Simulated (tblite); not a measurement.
# GFN2-xTB run of GeIClF (SMILES [F][Ge]([Cl])[I])

What is the vertical ionisation energy of GeIClF at GFN2-xTB? 

The calculation is run with tblite 0.8.0.

20 further runs of the same task are left out: 20 set aside as unsound or not needed.

## Step 1: The structure to begin with

GeIClF has 4 atoms, charge 0, and is taken as a doublet. As SMILES, `[F][Ge]([Cl])[I]`. The shape comes from GFN2-xTB, which is rough for such elements, and wasn't checked as a minimum.

Bond lengths: F1–Ge2 1.840 Å, Ge2–Cl3 2.174 Å, Ge2–I4 2.617 Å. Angles: F1–Ge2–Cl3 101.4°, F1–Ge2–I4 104.0°, Cl3–Ge2–I4 110.4°.

## Step 2: Energy and forces at GFN2-xTB

The input, job.py:

```python
# GFN2-xTB energy and gradient
import json
import numpy as np
from tblite.interface import Calculator

symbols = ["F", "Ge", "Cl", "I"]
numbers = np.array([9, 32, 17, 53])
positions = np.array([
    [-1.744610, -0.227210, 0.135390],
    [-0.118050, 0.633250, 0.167600],
    [0.874520, -0.387290, 1.810020],
    [0.988140, -0.018750, -2.113000],
]) / 0.529177210903

tb = Calculator("GFN2-xTB", numbers, positions, charge=0, uhf=1)
tb.set("accuracy", 0.1)
tb.add("spin-polarization", 1.0)
sp = tb.singlepoint()

print(f"E(total): {sp.get('energy') * 27.211386:.8f} eV")
eps = np.atleast_2d(sp.get("orbital-energies")) * 27.211386
occ = np.atleast_2d(sp.get("orbital-occupations"))
filled = occ.sum(axis=0) if eps.shape[0] == 1 else occ[0]
homo = np.nonzero(filled > 0.5)[0].max()
print(f"HOMO {eps[0, homo]:.4f} eV")
if homo + 1 < eps.shape[1]:
    print(f"LUMO {eps[0, homo + 1]:.4f} eV, gap {eps[0, homo + 1] - eps[0, homo]:.4f} eV")
mu = sp.get("dipole") * 2.541746
print(f"Dipole moment: {np.linalg.norm(mu):.4f} D, components " + " ".join(f"{c:.4f}" for c in mu))
q = sp.get("charges")
g = sp.get("gradient")
print("atom     charge      dE/dx        dE/dy        dE/dz   (Eh/bohr)")
for i, s in enumerate(symbols):
    print(f"{s:<2}{i + 1:<3} {q[i]:9.4f} {g[i, 0]:12.7f} {g[i, 1]:12.7f} {g[i, 2]:12.7f}")
print(f"gradient norm {np.linalg.norm(g):.6f} Eh/bohr")
out = {k: np.asarray(sp.get(k)).tolist() for k in ("energy", "gradient", "charges", "dipole", "orbital-energies", "orbital-occupations")}
out.update(symbols=symbols, positions=(positions * 0.529177210903).tolist())
json.dump(out, open("results.json", "w"))
```

Started as:

```sh
python job.py
```

Log:

```text
------------------------------------------------------------
  cycle        total energy    energy error   density error
------------------------------------------------------------
      1     -15.06410373147  -1.5069546E+01   3.3702721E-01
      2     -14.95906718298   1.0503655E-01   3.1540913E-01
      3     -15.12377424149  -1.6470706E-01   1.8949934E-01
      4     -15.14803828595  -2.4264044E-02   1.0305035E-01
      5     -15.16839542162  -2.0357136E-02   5.1291224E-02
      6     -15.16857389402  -1.7847239E-04   3.0905098E-02
      7     -15.16793113626   6.4275776E-04   2.5427601E-02
      8     -15.16886782328  -9.3668702E-04   1.6973054E-02
      9     -15.16909042202  -2.2259874E-04   5.0979240E-03
     10     -15.16911448205  -2.4060029E-05   2.7591748E-03
     11     -15.16911657706  -2.0950118E-06   1.6173292E-03
     12     -15.16912009986  -3.5228040E-06   4.6565447E-04
     13     -15.16912075459  -6.5472958E-07   4.2516592E-04
     14     -15.16912079645  -4.1854992E-08   1.1249586E-04
     15     -15.16912080445  -8.0059177E-09   3.9331339E-05
     16     -15.16912080661  -2.1612063E-09   1.6487106E-05
     17     -15.16912080700  -3.8562753E-10   1.2169573E-05
     18     -15.16912080704  -3.8724579E-11   2.2349689E-06
     19     -15.16912080704  -3.5313974E-12   1.4233359E-06
------------------------------------------------------------

 total:                                   0.037 sec
E(total): -412.77280156 eV
HOMO -11.5742 eV
LUMO -5.7607 eV, gap 5.8135 eV
Dipole moment: 4.1841 D, components 0.0654 2.7079 3.1890
atom     charge      dE/dx        dE/dy        dE/dz   (Eh/bohr)
F 1     -0.2906   -0.0003420   -0.0001370   -0.0000122
Ge2      0.4300    0.0001600    0.0001833    0.0003265
Cl3     -0.0988    0.0000204    0.0000303   -0.0000361
I 4     -0.0405    0.0001615   -0.0000766   -0.0002783
gradient norm 0.000643 Eh/bohr
```

Wall time 0.4 s (1 thread of Intel Xeon at 2.50GHz (Skylake/Cascade Lake), shared host).

## Step 3: The singlet cation, same level

The input, xtb_job.py:

```python
import json
import numpy as np
from tblite.interface import Calculator

symbols = ["F", "Ge", "Cl", "I"]
numbers = np.array([9, 32, 17, 53])
positions = np.array([  # bohr
    [-3.296835, -0.429365, 0.255850],
    [-0.223082, 1.196669, 0.316718],
    [1.652603, -0.731872, 3.420442],
    [1.867314, -0.035432, -3.992991],
])

tb = Calculator("GFN2-xTB", numbers, positions, charge=1, uhf=0)
tb.set("accuracy", 0.1)
tb.add("spin-polarization", 1.0)
result = tb.singlepoint()

print(f"E(total): {result.get('energy'):.8f} Eh")
eps = np.atleast_2d(result.get("orbital-energies")) * 27.211386
occ = np.atleast_2d(result.get("orbital-occupations"))
filled = occ.sum(axis=0) if eps.shape[0] == 1 else occ[0]
homo = np.nonzero(filled > 0.5)[0].max()
print("  MO   occupation   energy/eV")
for i in range(max(0, homo - 4), min(eps.shape[1], homo + 5)):
    print(f"{i + 1:4d} {filled[i]:10.4f} {eps[0, i]:12.4f}")
mu = result.get("dipole") * 2.541746
print(f"Dipole moment: {np.linalg.norm(mu):.4f} D, components " + " ".join(f"{c:.4f}" for c in mu))
q = result.get("charges")
g = result.get("gradient")
print("atom     charge      dE/dx        dE/dy        dE/dz   (Eh/bohr)")
for i, s in enumerate(symbols):
    print(f"{s:<2}{i + 1:<3} {q[i]:9.4f} {g[i, 0]:12.7f} {g[i, 1]:12.7f} {g[i, 2]:12.7f}")
print(f"gradient norm {np.linalg.norm(g):.6f} Eh/bohr")
out = {k: np.asarray(result.get(k)).tolist() for k in ("energy", "gradient", "charges", "dipole", "orbital-energies", "orbital-occupations")}
out.update(symbols=symbols, positions=(positions * 0.529177210903).tolist())
json.dump(out, open("results.json", "w"))
```

Started as:

```sh
python xtb_job.py
```

Log:

```text
------------------------------------------------------------
  cycle        total energy    energy error   density error
------------------------------------------------------------
      1     -14.41176896284  -1.4417211E+01   5.5697499E-01
      2     -14.33398933124   7.7779632E-02   4.0890049E-01
      3     -14.52005842205  -1.8606909E-01   3.3915128E-01
      4     -14.62911334724  -1.0905493E-01   2.3053313E-01
      5     -14.41459899807   2.1451435E-01   2.5494040E-01
      6     -14.63090231166  -2.1630331E-01   4.6687991E-02
      7     -14.62978008833   1.1222233E-03   5.8440588E-02
      8     -14.62831009726   1.4699911E-03   4.7182881E-02
      9     -14.63255122552  -4.2411283E-03   1.3385675E-02
     10     -14.63264225773  -9.1032211E-05   1.1396882E-02
     11     -14.63269799038  -5.5732645E-05   6.6468759E-03
     12     -14.63270383611  -5.8457347E-06   9.8416266E-03
     13     -14.63276545996  -6.1623846E-05   2.1304828E-03
     14     -14.63276641499  -9.5503479E-07   2.2128487E-03
     15     -14.63276838047  -1.9654822E-06   8.5910940E-04
     16     -14.63276847173  -9.1258531E-08   1.6236613E-04
     17     -14.63276847830  -6.5669230E-09   1.6837724E-04
     18     -14.63276851438  -3.6078847E-08   9.2948003E-05
     19     -14.63276851920  -4.8237343E-09   3.0537382E-05
     20     -14.63276852025  -1.0437340E-09   9.2783956E-06
     21     -14.63276852030  -5.3850258E-11   4.6747332E-06
     22     -14.63276852030  -2.7853275E-12   1.8038445E-06
------------------------------------------------------------

 total:                                   0.040 sec
E(total): -14.63276852 Eh
  MO   occupation   energy/eV
   8     1.0000     -19.3727
   9     1.0000     -19.0818
  10     1.0000     -18.8915
  11     1.0000     -18.3739
  12     1.0000     -18.3181
  13     0.0000     -17.6562
  14     0.0000     -11.9384
  15     0.0000     -11.3504
  16     0.0000     -10.8112
Dipole moment: 4.3533 D, components 2.4443 3.1839 1.6850
atom     charge      dE/dx        dE/dy        dE/dz   (Eh/bohr)
F 1     -0.1218   -0.0110512   -0.0156173   -0.0004873
Ge2      0.5293   -0.0038756    0.0431199    0.0026088
Cl3      0.2778    0.0079944   -0.0162936    0.0067751
I 4      0.3147    0.0069324   -0.0112091   -0.0088966
gradient norm 0.053624 Eh/bohr
```

Run time: 0.46 s. Hardware: 1 thread of Intel Xeon at 2.50GHz (Skylake/Cascade Lake), shared host.

## Step 4: Summary of results

At GFN2-xTB:

| quantity | value |
| --- | --- |
| doublet GeIClF: total energy | -15.16912 Eh |
| doublet GeIClF: dipole moment | 4.18 D |
| doublet GeIClF: HOMO energy (as the program lists it) | -11.57 eV |
| doublet GeIClF: LUMO energy (as the program lists it) | -5.76 eV |
| doublet GeIClF: largest force on an atom | 0.021 eV/Å |
| singlet cation: total energy | -14.63277 Eh |
| singlet cation: HOMO energy | -18.32 eV |
| singlet cation: LUMO energy | -17.66 eV |
| singlet cation: HOMO–LUMO gap | 0.66 eV |
| singlet cation: largest force on an atom | 2.230 eV/Å |
| vertical ionisation energy (to the singlet cation) | 14.595 eV |

**Reading.** Removing an electron at fixed nuclei costs 14.59 eV (337 kcal/mol). Only the singlet of the ionised species was computed; a triplet could lie lower. No empirical shift is applied, and without it xTB methods put this difference several eV too high.
